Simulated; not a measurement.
# Zr2WO3: a trial structure relaxed, part 2 of 3

Aim: relax Zr2WO3 from this start, LaAl3Pd2 type (P6/mmm, No. 191), and see where it ends.

DFT PBE, scalar-relativistic, plane waves, PAW. Earlier steps stand in the parts before.

## Step 3: Rough relaxation on the coarse mesh (candidate A)

input.yaml reads:

```yaml
crystal:
  lattice:
    - [4.7495106796, 0.0, 0.0]
    - [-2.3747553398, 4.1131969041, 0.0]
    - [0.0, 0.0, 3.6445303435]
  atoms:
    - { symbol: Zr, position: [0.3333333333, 0.6666666667, 0.0] }
    - { symbol: Zr, position: [0.6666666667, 0.3333333333, 0.0] }
    - { symbol: W, position: [0.0, 0.0, 0.0], spin: 0.84 }
    - { symbol: O, position: [0.5, 0.0, 0.5] }
    - { symbol: O, position: [0.5, 0.5, 0.5] }
    - { symbol: O, position: [0.0, 0.5, 0.5] }
basis:
  ecutwfc: 420
kpoints:
  mp_grid: { grid: [6, 6, 6] }
hamiltonian:
  xc: pbe
scf:
  occupations: { method: gaussian, width: 0.1 }
  lower_state_search: "off"
output:
  forces: true
  stress: true
  eigenvalues: true
  populations: true
magnetization:
  spin_polarized: true
relax:
  adjacent_minimum: "off"
  f_tol: 0.04
  max_steps: 70
  cell: { stress_tol: 0.4 }
```

On the command line:

```sh
> dft run input.yaml --threads 1 --pin off --max-ram 2560MiB --backend cpu --events-out ev --progress --plain --runs-dir out
```

Log:

```text
Warning: RAYON_NUM_THREADS=1 ignored (pool sized by the plan → 1); use --threads N
Engine: dft, aarch64-unknown-linux-gnu
Pseudopotentials: kind: paw
Pseudopotential: Zr, paw, valence charge 12, recommended cutoff 420 eV (normal), Zr.paw
Pseudopotential: W, paw, valence charge 14, recommended cutoff 420 eV (normal), W.paw
Pseudopotential: O, paw, valence charge 6, recommended cutoff 420 eV (normal), O.paw
Functional definition: PBE
  parameter kappa = 0.804
  parameter beta = 0.06672455060314922
  exchange = pbe_x(kappa = kappa, mu = beta*pi^2/3)
  correlation = pbe_c(beta = beta)
Crystal: 6 atoms, lattice volume = 71.198 Å³
Basis set: ecut = 420 eV, 1339 PW (Γ), exchange–correlation on 64×64×50 points (8 copies of the dense FFT grid, shifted against one another)
Bands: 35, of which v1, the nominal top of the filled ones, is band 28 counted from 1 (27 counted from 0)
Symmetry: 24 space group operations
Space group: P6/mmm (ITA 191), of the structure as read, at distance tolerance 4.1e-5 Å
Magnetic group: BNS 191.233 (UNI 1463), of the structure as read, at distance tolerance 4.1e-5 Å
k-points: 28 of 216
Non-local potential: Zr, projectors of the file, l = 0: 3, l = 1: 2, l = 2: 2, l = 3: 2
Non-local potential: W, projectors of the file, l = 0: 3, l = 1: 2, l = 2: 2, l = 3: 1
Non-local potential: O, projectors of the file, l = 0: 2, l = 1: 2, l = 2: 1
PAW form: soft (Blöchl's): semilocal exchange-correlation on the pseudo side does not see the compensation charge
PAW one-centre angular grid: Zr, 590 points (default); XC on 64 Gauss nodes
PAW one-centre angular grid: W, 590 points (default); XC on 64 Gauss nodes
PAW one-centre angular grid: O, 110 points (default); XC on 64 Gauss nodes
Initial density: superposition of atomic densities (chi_scale 0.1, normalization cell, long waves kept (reshape's long-wave potential 0.00 eV rms))
Starting moments: Σ|m| = 0.84 μB on 1 of 6 sites
Initial wavefunctions: pseudopotential atomic-orbital guess
Functional: x = pbe(κ = 0.804, μ = 0.2195149727645171), c = pbe(β = 0.06672455060314922)
SCF iter   1: F=—  HF=-20457.709237 eV  |F-HF|=—  |Δ(HF+E_count)|=         —  Δρ=9.66e-2 (↑9.66e-2 ↓8.62e-2)  dr2=4.35e1  dr2_m=1.91e-1  M=0.150 μB ∫|m|=0.300 μB  β_m=0.30  ethr=3.10e-3  ⟨swp⟩=5.6  Hψ=7908  notcnv=0
preconditioner: auto → Kerker (q_TF=auto, 2.621 Å⁻¹)  [metal: Δε(μ)=0.030 eV  Ē_g=7.863 eV  σ=0.100 eV  W_gap=0.17  n_scr=20 (ndim 8)  ℏωp=24.9 eV  f_vac=0.000  D(μ)=3.38/eV (n_scr^D=26)]
spin=Collinear: Kerker preconditioning applied to the charge; magnetization (m = ρ↑ − ρ↓) channel mixes plain (no charge-response kernel on spin).
SCF iter   2: F=—  HF=-20452.356076 eV  |F-HF|=—  |Δ(HF+E_count)|=    5.35e0  Δρ=4.31e-2 (↑4.31e-2 ↓3.54e-2)  dr2=9.48e0  dr2_m=7.25e-2  M=0.390 μB ∫|m|=0.399 μB  β_m=0.30  ethr=3.10e-3  ⟨swp⟩=2.9  Hψ=3736  notcnv=0  defer=78
SCF iter   3: F=—  HF=-20451.201322 eV  |F-HF|=—  |Δ(HF+E_count)|=    1.15e0  Δρ=2.12e-2 (↑1.70e-2 ↓2.12e-2)  dr2=1.76e0  dr2_m=2.61e-2  M=0.457 μB ∫|m|=0.461 μB  β_m=0.30  ethr=3.10e-3  ⟨swp⟩=2.6  Hψ=3106  notcnv=0  defer=81
SCF iter   4: F=—  HF=-20450.985538 eV  |F-HF|=—  |Δ(HF+E_count)|=   2.16e-1  Δρ=1.48e-2 (↑1.14e-2 ↓1.48e-2)  dr2=7.59e-1  dr2_m=1.41e-2  M=0.438 μB ∫|m|=0.454 μB  β_m=0.30  ethr=3.10e-3  ⟨swp⟩=1.7  Hψ=2171  notcnv=0  defer=73
SCF iter   5: F=—  HF=-20450.777789 eV  |F-HF|=—  |Δ(HF+E_count)|=   2.08e-1  Δρ=7.49e-3 (↑7.49e-3 ↓4.64e-3)  dr2=1.02e-1  dr2_m=7.16e-3  M=0.468 μB ∫|m|=0.487 μB  β_m=1.00  ethr=1.36e-3  ⟨swp⟩=2.5  Hψ=3593  notcnv=0  defer=81
SCF iter   6: F=—  HF=-20450.776532 eV  |F-HF|=—  |Δ(HF+E_count)|=   1.26e-3  Δρ=4.28e-3 (↑4.28e-3 ↓3.18e-3)  dr2=2.56e-2  dr2_m=7.54e-4  M=0.521 μB ∫|m|=0.551 μB  β_m=1.00  ethr=1.82e-4  ⟨swp⟩=1.9  Hψ=2313  notcnv=0  defer=74
SCF iter   7: F=—  HF=-20450.778763 eV  |F-HF|=—  |Δ(HF+E_count)|=   2.23e-3  Δρ=1.54e-3 (↑1.54e-3 ↓1.39e-3)  dr2=3.11e-3  dr2_m=5.68e-4  M=0.571 μB ∫|m|=0.607 μB  β_m=1.00  ethr=4.57e-5  ⟨swp⟩=2.2  Hψ=3359  notcnv=0  defer=74
SCF iter   8: F=—  HF=-20450.779808 eV  |F-HF|=—  |Δ(HF+E_count)|=   1.04e-3  Δρ=1.18e-3 (↑1.18e-3 ↓1.15e-3)  dr2=5.01e-4  dr2_m=6.28e-4  M=0.628 μB ∫|m|=0.668 μB  β_m=1.00  ethr=5.55e-6  ⟨swp⟩=2.3  Hψ=2705  notcnv=0  defer=74
SCF iter   9: F=—  HF=-20450.781422 eV  |F-HF|=—  |Δ(HF+E_count)|=   1.61e-3  Δρ=1.09e-3 (↑9.68e-4 ↓1.09e-3)  dr2=1.79e-4  dr2_m=6.52e-4  M=0.687 μB ∫|m|=0.730 μB  β_m=1.00  ethr=8.94e-7  ⟨swp⟩=2.0  Hψ=3504  notcnv=0  defer=74
SCF iter  10: F=—  HF=-20450.782676 eV  |F-HF|=—  |Δ(HF+E_count)|=   1.25e-3  Δρ=1.00e-3 (↑1.00e-3 ↓9.97e-4)  dr2=2.74e-5  dr2_m=6.44e-4  M=0.746 μB ∫|m|=0.792 μB  β_m=1.00  ethr=3.20e-7  ⟨swp⟩=2.0  Hψ=3495  notcnv=0  defer=74
SCF iter  11: F=—  HF=-20450.783901 eV  |F-HF|=—  |Δ(HF+E_count)|=   1.22e-3  Δρ=9.54e-4 (↑9.54e-4 ↓9.42e-4)  dr2=1.24e-5  dr2_m=5.81e-4  M=0.801 μB ∫|m|=0.851 μB  β_m=1.00  ethr=4.90e-8  ⟨swp⟩=2.9  Hψ=3839  notcnv=0  defer=74
SCF iter  12: F=—  HF=-20450.785019 eV  |F-HF|=—  |Δ(HF+E_count)|=   1.12e-3  Δρ=8.78e-4 (↑8.78e-4 ↓8.55e-4)  dr2=1.04e-5  dr2_m=4.87e-4  M=0.851 μB ∫|m|=0.904 μB  β_m=1.00  ethr=2.22e-8  ⟨swp⟩=3.0  Hψ=4179  notcnv=0  defer=74
SCF iter  13: F=—  HF=-20450.785969 eV  |F-HF|=—  |Δ(HF+E_count)|=   9.50e-4  Δρ=7.80e-4 (↑7.80e-4 ↓7.42e-4)  dr2=5.39e-6  dr2_m=3.75e-4  M=0.894 μB ∫|m|=0.951 μB  β_m=1.00  ethr=1.85e-8  ⟨swp⟩=3.0  Hψ=4192  notcnv=0  defer=75
SCF iter  14: F=—  HF=-20450.786732 eV  |F-HF|=—  |Δ(HF+E_count)|=   7.63e-4  Δρ=7.14e-4 (↑7.14e-4 ↓6.09e-4)  dr2=1.99e-5  dr2_m=2.81e-4  M=0.932 μB ∫|m|=0.991 μB  β_m=1.00  ethr=9.62e-9  ⟨swp⟩=3.0  Hψ=4234  notcnv=0  defer=75
SCF iter  15: F=—  HF=-20450.787329 eV  |F-HF|=—  |Δ(HF+E_count)|=   5.97e-4  Δρ=7.36e-4 (↑7.36e-4 ↓4.58e-4)  dr2=1.32e-4  dr2_m=2.12e-4  M=0.963 μB ∫|m|=1.025 μB  β_m=0.30  ethr=9.62e-9  ⟨swp⟩=3.0  Hψ=4187  notcnv=0  defer=75
Mixer restart at iter 15: flushing history
spin-set hold released at iteration 15 (site moments' squared step at or under half its running peak, from the soft ceiling on): the magnetisation degrees of freedom join the quasi-Newton model from the next iteration; the mixer history was flushed
SCF iter  16: F=—  HF=-20450.787581 eV  |F-HF|=—  |Δ(HF+E_count)|=   2.51e-4  Δρ=6.51e-4 (↑6.51e-4 ↓4.91e-4)  dr2=4.07e-5  dr2_m=2.01e-4  M=0.972 μB ∫|m|=1.035 μB  β_m=0.57  ethr=9.62e-9  ⟨swp⟩=2.2  Hψ=3535  notcnv=0  defer=75
SCF iter  17: F=—  HF=-20450.788212 eV  |F-HF|=—  |Δ(HF+E_count)|=   6.31e-4  Δρ=5.67e-4 (↑5.67e-4 ↓3.94e-4)  dr2=4.94e-5  dr2_m=1.47e-4  M=1.010 μB ∫|m|=1.077 μB  β_m=0.82  ethr=9.62e-9  ⟨swp⟩=3.0  Hψ=4224  notcnv=0  defer=75
SCF iter  18: F=—  HF=-20450.788629 eV  |F-HF|=—  |Δ(HF+E_count)|=   4.17e-4  Δρ=2.93e-4 (↑2.72e-4 ↓2.93e-4)  dr2=7.23e-6  dr2_m=5.09e-5  M=1.055 μB ∫|m|=1.126 μB  β_m=0.73  ethr=9.62e-9  ⟨swp⟩=3.1  Hψ=4668  notcnv=0  defer=74
SCF iter  19: F=—  HF=-20450.788867 eV  |F-HF|=—  |Δ(HF+E_count)|=   2.38e-4  Δρ=8.29e-5 (↑7.84e-5 ↓8.29e-5)  dr2=1.00e-6  dr2_m=4.00e-6  M=1.105 μB ∫|m|=1.181 μB  β_m=0.96  ethr=9.62e-9  ⟨swp⟩=3.0  Hψ=4992  notcnv=0  defer=72
SCF iter  20: F=—  HF=-20450.788888 eV  |F-HF|=—  |Δ(HF+E_count)|=   2.15e-5  Δρ=3.46e-5 (↑3.46e-5 ↓1.29e-5)  dr2=1.40e-6  dr2_m=1.17e-7  M=1.124 μB ∫|m|=1.202 μB  β_m=0.95  ethr=1.79e-9  ⟨swp⟩=3.0  Hψ=4921  notcnv=0  defer=72
SCF iter  21: F=—  HF=-20450.788889 eV  |F-HF|=—  |Δ(HF+E_count)|=   1.21e-7  Δρ=2.59e-5 (↑8.34e-6 ↓2.59e-5)  dr2=1.00e-6  dr2_m=6.34e-8  M=1.125 μB ∫|m|=1.203 μB  β_m=0.92  ethr=1.79e-9  ⟨swp⟩=2.0  Hψ=2979  notcnv=0  defer=73
SCF iter  22: F=—  HF=-20450.788889 eV  |F-HF|=—  |Δ(HF+E_count)|=   3.22e-8  Δρ=1.08e-5 (↑4.91e-6 ↓1.08e-5)  dr2=1.74e-7  dr2_m=1.44e-8  M=1.126 μB ∫|m|=1.203 μB  β_m=0.96  ethr=1.79e-9  ⟨swp⟩=1.6  Hψ=2210  notcnv=0  defer=73
iter 23 did not close the SCF: its close was put off for a magnetic moment that had not settled (scf_convergence_deferred on its scf_iter line)
SCF iter  23: F=-20450.788889 eV  HF=-20450.788889 eV  |F-HF|=4.55e-9  |Δ(HF+E_count)|=   8.40e-9  Δρ=2.42e-6 (↑7.40e-7 ↓2.42e-6)  dr2=5.74e-9  dr2_m=8.60e-10  M=1.125 μB ∫|m|=1.203 μB  β_m=0.98  ethr=1.79e-10  ⟨swp⟩=9.5  Hψ=6641  notcnv=0
iter 24 did not close the SCF: its close was put off until two iterations running show no level that it waits for move by more than its bar (scf_convergence_deferred on its scf_iter line)
SCF iter  24: F=-20450.788889 eV  HF=-20450.788889 eV  |F-HF|=4.73e-11  |Δ(HF+E_count)|=  8.37e-10  Δρ=4.78e-7 (↑1.25e-7 ↓4.78e-7)  dr2=9.74e-11  dr2_m=5.49e-11  M=1.125 μB ∫|m|=1.203 μB  β_m=0.99  ethr=1.03e-11  ⟨swp⟩=1.1  Hψ=4597  notcnv=0
SCF iter  25: F=-20450.788889 eV  HF=-20450.788889 eV  |F-HF|=0.00e0  |Δ(HF+E_count)|=  8.37e-11  Δρ=6.78e-8 (↑4.01e-8 ↓6.78e-8)  dr2=2.11e-12  dr2_m=1.53e-12  M=1.125 μB ∫|m|=1.203 μB  ethr=1.00e-12  ⟨swp⟩=1.0  Hψ=4728  notcnv=0
SCF 1 converged in 25 iterations: F = -20450.788889 eV  dr2 = 2.11e-12
relax step   1: F+E_penalty+E_count = -20450.78888857 eV  Δ(F+E_penalty+E_count) = +0.000e0 eV  max|allowed force component| = 1.850e-17 eV/Å  Δτ_max = 0.0000 Å  P = +21.642 GPa  Ω = 71.198 Å³  (25 SCF iters, dr2 threshold 1.00e-7 eV, accepted)
[... from here on, the SCF cycles and remarks between the steps are left out ...]
relax step   2: F+E_penalty+E_count = -20453.58457226 eV  Δ(F+E_penalty+E_count) = -2.796e0 eV  max|allowed force component| = 4.626e-18 eV/Å  Δτ_max = 0.0000 Å  P = +7.654 GPa  Ω = 74.916 Å³  energy of the carried Pulay correction = -1.455e-2 eV  (11 SCF iters, dr2 threshold 6.00e-7 eV, accepted)
relax step   3: F+E_penalty+E_count = -20454.98034057 eV  Δ(F+E_penalty+E_count) = -1.396e0 eV  max|allowed force component| = 1.002e-17 eV/Å  Δτ_max = 0.0000 Å  P = +7.768 GPa  Ω = 74.857 Å³  energy of the carried Pulay correction = -1.683e-2 eV  (13 SCF iters, dr2 threshold 6.00e-7 eV, accepted)
relax step   4: F+E_penalty+E_count = -20455.82345056 eV  Δ(F+E_penalty+E_count) = -8.431e-1 eV  max|allowed force component| = 1.253e-17 eV/Å  Δτ_max = 0.0000 Å  P = -3.522 GPa  Ω = 78.944 Å³  energy of the carried Pulay correction = -3.163e-2 eV  (12 SCF iters, dr2 threshold 6.00e-7 eV, accepted)
relax step   5: F+E_penalty+E_count = -20455.97060207 eV  Δ(F+E_penalty+E_count) = -1.472e-1 eV  max|allowed force component| = 1.002e-17 eV/Å  Δτ_max = 0.0000 Å  P = +7.701 GPa  Ω = 75.515 Å³  energy of the carried Pulay correction = -2.330e-2 eV  (12 SCF iters, dr2 threshold 6.00e-7 eV, accepted)
relax step   6: F+E_penalty+E_count = -20456.01912172 eV  Δ(F+E_penalty+E_count) = -4.852e-2 eV  max|allowed force component| = 5.782e-18 eV/Å  Δτ_max = 0.0000 Å  P = -0.511 GPa  Ω = 78.081 Å³  energy of the carried Pulay correction = -3.111e-2 eV  (11 SCF iters, dr2 threshold 6.00e-7 eV, accepted)
relax step   7: F+E_penalty+E_count = -20456.02006970 eV  Δ(F+E_penalty+E_count) = -9.480e-4 eV  max|allowed force component| = 1.002e-17 eV/Å  Δτ_max = 0.0000 Å  P = +0.021 GPa  Ω = 77.913 Å³  energy of the carried Pulay correction = -3.069e-2 eV  (9 SCF iters, dr2 threshold 6.00e-7 eV, accepted)
relax step   8: F+E_penalty+E_count = -20456.29435646 eV  Δ(F+E_penalty+E_count) = -2.743e-1 eV  max|allowed force component| = 8.674e-18 eV/Å  Δτ_max = 0.0000 Å  P = +3.820 GPa  Ω = 77.913 Å³  stress off target by 5.54e0 GPa  SCF on the basis re-selected at this cell (its energy is not comparable with the rows above)  (11 SCF iters)
relax step   9: F+E_penalty+E_count = -20456.33405494 eV  Δ(F+E_penalty+E_count) = -3.970e-2 eV  max|allowed force component| = 9.252e-18 eV/Å  Δτ_max = 0.0000 Å  P = +0.844 GPa  Ω = 79.370 Å³  energy of the carried Pulay correction = -4.875e-3 eV  (11 SCF iters, dr2 threshold 6.00e-7 eV, accepted)
relax step  10: F+E_penalty+E_count = -20456.33374012 eV  Δ(F+E_penalty+E_count) = +3.148e-4 eV  max|allowed force component| = 9.252e-18 eV/Å  Δτ_max = 0.0000 Å  P = -0.032 GPa  Ω = 79.743 Å³  energy of the carried Pulay correction = -6.163e-3 eV  (10 SCF iters, dr2 threshold 6.00e-7 eV, accepted)
relax step  11: F+E_penalty+E_count = -20456.34091667 eV  Δ(F+E_penalty+E_count) = -7.177e-3 eV  max|allowed force component| = 1.002e-17 eV/Å  Δτ_max = 0.0000 Å  P = +0.008 GPa  Ω = 79.743 Å³  stress off target by 1.15e-1 GPa  SCF on the basis re-selected at this cell (its energy is not comparable with the rows above)  (4 SCF iters)
basis re-selected at this cell: Δ(F+E_penalty+E_count) = -7.177e-3 eV, ΔP = +0.039 GPa vs the last step (what re-selecting the basis moved, of the pressure what is left beyond the Pulay correction that the steps carried, after the strain that the cell walked since its last selection, with what the two solves' SCF thresholds leave and, on support functions, any second-order correction that the steps lacked; it is no measure of the basis error at this ecutwfc). This SCF's stress stands 1.15e-1 GPa from its target on what of the cell is left free (relax.cell.stress_tol is 4.00e-1 GPa) and its largest allowed force component is 1.00e-17 eV/Å (relax.f_tol is 4.00e-2 eV/Å): within both
SCF converged after 4 iterations
Magnetization: -0.0000 μB (28.0000 up, 28.0000 down)
Absolute magnetization: 0.0000 μB (∫|ρ↑−ρ↓|, with the PAW one-centre terms)
Spin contamination: 0.0000 ħ² per cell (⟨S²⟩ above its minimum at these occupations)
Per-site moments (μB) at R_I (Å): [(6.63543138761953e-7, 0.9042801752200919), (6.635431387619536e-7, 0.9042801752200921), (-1.9054255041525216e-5, 1.2361918547970094), (-1.0251118722665492e-6, 0.9042801752200919), (-1.0251118725910355e-6, 0.9042801752200923), (-1.025111872349704e-6, 0.9042801752200921)]
Free energy (F): -20456.340917 eV
Harris-Foulkes:  -20456.340917 eV  (|F-HF|=7.87e-9)
Internal energy: -20456.321929 eV  (E = F + TS)
E sigma→0 (E₀):  -20456.331423 eV
Entropy (-TS):   -0.018988 eV (-3.165 meV/atom)
Fermi energy:    15.616321 eV
--- Per-component energies (eV) ---
  E_band       = -276.226085
  E_kinetic    = 1643.636711
  E_local      = -2788.914067  (includes V_loc(G=0)·N_el)
  E_nonlocal   = 304.000756
  E_hartree    = 929.264686
  E_xc         = -811.186606
  E_vxc        = -902.866273  (∫ρ·V_xc dr)
  E_paw        = -14943.375733  (= ΣΔE_a)
  E_vpaw       = -390.620951  (= ΣTr[D̂ρ^β])
  E_aug_tail   = 0.007278  (compensation charges beyond the density's cutoff)
  E_ewald      = -4789.754954
  E_smearing   = -0.018988  (= −TS)
  E_closure    = 0.000000  (closes the sum)
  Σ components = -20456.340917   (vs F -20456.340917, Δ=0.00e0)
--- Forces (eV/Å), atoms counted from 1 ---
  atom   1  Zr    -0.00000000    -0.00000000     0.00000000
  atom   2  Zr     0.00000000     0.00000000     0.00000000
  atom   3  W     -0.00000000    -0.00000000     0.00000000
  atom   4  O      0.00000000     0.00000000     0.00000000
  atom   5  O      0.00000000     0.00000000     0.00000000
  atom   6  O      0.00000000    -0.00000000     0.00000000
  max |Σ_I F_I| component: 2.31e-18 eV/Å
--- Stress (GPa, compression-positive) ---
        0.069240      -0.000000       0.000000
       -0.000000       0.069240       0.000000
        0.000000       0.000000      -0.114683
  P = ⅓ Tr σ = 0.0079 GPa (0.079 kbar)
--- Band table (eV; the first three rows and the last of 56) ---
  k-point 0 ↑: bands = ["-58.0513", "-34.4901", "-34.4012", "-22.3210", "-22.2015", "-22.2015", "-13.0397", "-13.0397", "-12.3597", "-12.3597", "-12.1682", "-12.0213", "-5.0281", "-3.5211", "-3.5211", "6.8209", "9.0387", "9.0387", "9.3056", "9.3056", "10.8591", "10.8591", "11.0631", "11.0774", "11.6856", "12.7870", "14.9829", "14.9829", "15.6871", "16.9983", "16.9983", "17.0239", "17.0239", "18.0948", "18.0948"]
[... 3 lines left out ...]
--- Relaxed structure (9 steps of the walk, 9 accepted, 2 SCFs on fresh bases) ---
  F+E_penalty+E_count = -20456.34091667 eV   max|allowed force component| = 1.002e-17 eV/Å   (the final SCF, on the basis selected at the relaxed cell)
  cell:  # Å, volume = 79.7432 Å³
    - [5.543071900368636, 0.0, 0.0]
    - [-2.771535950184318, 4.800441080722922, 0.0]
    - [0.0, 0.0, 2.996828738901841]
  atoms:
    - { symbol: Zr, position: [0.33333333333333337, 0.6666666666666669, 0.0] }
    - { symbol: Zr, position: [0.6666666666666667, 0.33333333333333337, 0.0] }
    - { symbol: W, position: [-3.7652133778853713e-35, -5.657801957290508e-35, 0.0] }
    - { symbol: O, position: [0.5, 7.608768149459651e-35, 0.49999999999999994] }
    - { symbol: O, position: [0.5, 0.5, 0.49999999999999994] }
    - { symbol: O, position: [0.0, 0.5, 0.49999999999999994] }
--- Löwdin populations: 6 sites ---
  site symbol       q [e]    m [muB]
     0     Zr     11.0219     0.0000
     1     Zr     11.0219     0.0000
     2      W     13.9009    -0.0000
     3      O      6.6036    -0.0000
     4      O      6.6036    -0.0000
     5      O      6.6036    -0.0000
  spilling = 0.004369 (of n_electrons = 56.000000)
```

Wall time 2.9 min (1 thread of Arm Neoverse V1, shared host); peak memory 0.46 GiB.

The steps of the relaxation:

```
step  E - E(step 1) (eV/cell)  largest force component (eV/Å)  pressure (GPa)  volume (Å³)
   1                   0.0000                          0.0000           21.64        71.20
   2                  -2.7957                          0.0000            7.65        74.92
   3                  -4.1915                          0.0000            7.77        74.86
   4                  -5.0346                          0.0000           -3.52        78.94
   5                  -5.1817                          0.0000            7.70        75.52
   6                  -5.2302                          0.0000           -0.51        78.08
   7                  -5.2312                          0.0000            0.02        77.91
   8                  -5.5055                          0.0000            3.82        77.91
   9                  -5.5452                          0.0000            0.84        79.37
  10                  -5.5449                          0.0000           -0.03        79.74
  11                  -5.5520                          0.0000            0.01        79.74
```

Step 1 is the start. Steps 8, 11 each repeat the geometry before them on a plane-wave basis chosen anew, so the energy can jump there without any move.

|  | before | after | change |
| --- | --- | --- | --- |
| a (Å) | 4.750 | 5.543 | +16.7 % |
| b (Å) | 4.750 | 5.543 | +16.7 % |
| c (Å) | 3.645 | 2.997 | -17.8 % |
| volume (Å³/atom) | 11.87 | 13.29 | +12.0 % |
| shortest distance (Å) | 2.280 | 2.192 | -3.9 % |
| space group (0.01 Å) | P6/mmm | P6/mmm | same |

The run keeps the 24 symmetry operations of the start, so it could not have lowered the symmetry.

By site:

```tsv
atom	Löwdin electrons
Zr1	11.02
Zr2	11.02
W3	13.90
O4	6.60
O5	6.60
O6	6.60
```

The Löwdin counts miss 0.25 of the 56 electrons, which the atomic orbitals do not span, so they are no charges.

[end of part 2 of 3]
